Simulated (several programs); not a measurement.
# What each method gives for SiSSe (Janus 1T monolayer)

SiSSe (Janus 1T monolayer), relaxed with r2SCAN in the unnamed code, was computed with several methods. The sheet's in-plane cell has a = 3.392 Å, b = 3.392 Å (γ = 120.0°), and its outermost atoms lie 2.73 Å apart along the normal. Around Si lie 3 S at 2.35 Å and 3 Se at 2.43 Å; around S lie 3 Si at 2.35 Å; around Se lie 3 Si at 2.43 Å. Computed, not measured; no magnetism was allowed, and whether the structure is a known phase isn't checked.

```yaml
crystal:
  lattice:
    - [3.39239, 0.00000, 0.00000]
    - [-1.69620, 2.93790, 0.00000]
    - [0.00000, 0.00000, 29.17166]
  atoms:
    - { symbol: Si, position: [0.00000, 0.00000, 0.31020] }
    - { symbol: S, position: [0.33333, 0.66667, 0.35447] }
    - { symbol: Se, position: [0.66667, 0.33333, 0.26089] }
```
The sheet repeats along a and b alone.

Gaps and times are for a single point on this cell. Times are rough, from shared hosts (Arm Neoverse V1), and each method has its own mesh and cell size. PM6 (MOPAC), PM7 (MOPAC), GFN1-xTB (tblite), GFN2-xTB (tblite) treat a cluster of cells at its zone centre, which samples few k points: where these miss a band edge, the gap comes out too large for that reason alone. Gaps from k meshes are read at a limited set of points (mesh, symmetry points, PBE's band edges), so each method's own least gap may be somewhat smaller. xTB and the PM methods were fitted mostly to molecules, and can miss a solid's gap by electronvolts. Minimal bases can be far off for gaps. Times of the plane-wave rungs are withheld (a dash), since they come from other jobs, hosts and meshes; the meshes of hybrids and Hartree-Fock don't converge their gaps to the digits shown. GLLB-SC's gap includes the derivative discontinuity. d marks a direct gap, i an indirect one (no mark: not told apart), a dash a value that wasn't computed or didn't pass its checks.

```json
{"method": "GFN1-xTB (tblite)", "kind": "tight binding", "gap (eV)": "3.90", "atoms computed": "cluster", "processor time": "–"}
{"method": "GFN2-xTB (tblite)", "kind": "tight binding", "gap (eV)": "1.92", "atoms computed": "cluster", "processor time": "–"}
{"method": "PM6 (MOPAC)", "kind": "semi-empirical", "gap (eV)": "4.32", "atoms computed": "cluster", "processor time": "–"}
{"method": "PM7 (MOPAC)", "kind": "semi-empirical", "gap (eV)": "4.41", "atoms computed": "cluster", "processor time": "–"}
{"method": "light PBE (260 eV, its own mesh)", "kind": "light plane-wave", "gap (eV)": "0.73 i", "atoms computed": "3", "processor time": "4.7 s"}
{"method": "PBE/single zeta (GPAW)", "kind": "small basis", "gap (eV)": "1.25 i", "atoms computed": "3", "processor time": "–"}
{"method": "LDA", "kind": "semilocal", "gap (eV)": "0.62 i", "atoms computed": "3", "processor time": "–"}
{"method": "PBE", "kind": "semilocal", "gap (eV)": "0.73 i", "atoms computed": "3", "processor time": "–"}
{"method": "GLLB-SC (GPAW)", "kind": "model potential", "gap (eV)": "1.59", "atoms computed": "3", "processor time": "–"}
{"method": "r2SCAN", "kind": "semilocal", "gap (eV)": "1.06 i", "atoms computed": "3", "processor time": "–"}
{"method": "PBE+SOC", "kind": "semilocal", "gap (eV)": "0.66 i", "atoms computed": "3", "processor time": "–"}
{"method": "LC-ωPBE", "kind": "hybrid", "gap (eV)": "6.08 i", "atoms computed": "3", "processor time": "–"}
{"method": "HSE06", "kind": "hybrid", "gap (eV)": "1.45 i", "atoms computed": "3", "processor time": "–"}
{"method": "PBE0", "kind": "hybrid", "gap (eV)": "2.14 i", "atoms computed": "3", "processor time": "–"}
{"method": "Hartree-Fock", "kind": "exact exchange", "gap (eV)": "7.07 i", "atoms computed": "3", "processor time": "–"}
{"method": "HSE06+SOC", "kind": "hybrid", "gap (eV)": "1.37 i", "atoms computed": "3", "processor time": "–"}
```

Against HSE06 (1.45 eV) the nearest gap at the points sampled is that of HSE06+SOC (-0.09 eV) and the farthest that of Hartree-Fock (+5.61 eV). HSE06 is only a yardstick of convenience, and nearness to it can be luck.

Only the rows marked +SOC include spin-orbit coupling.
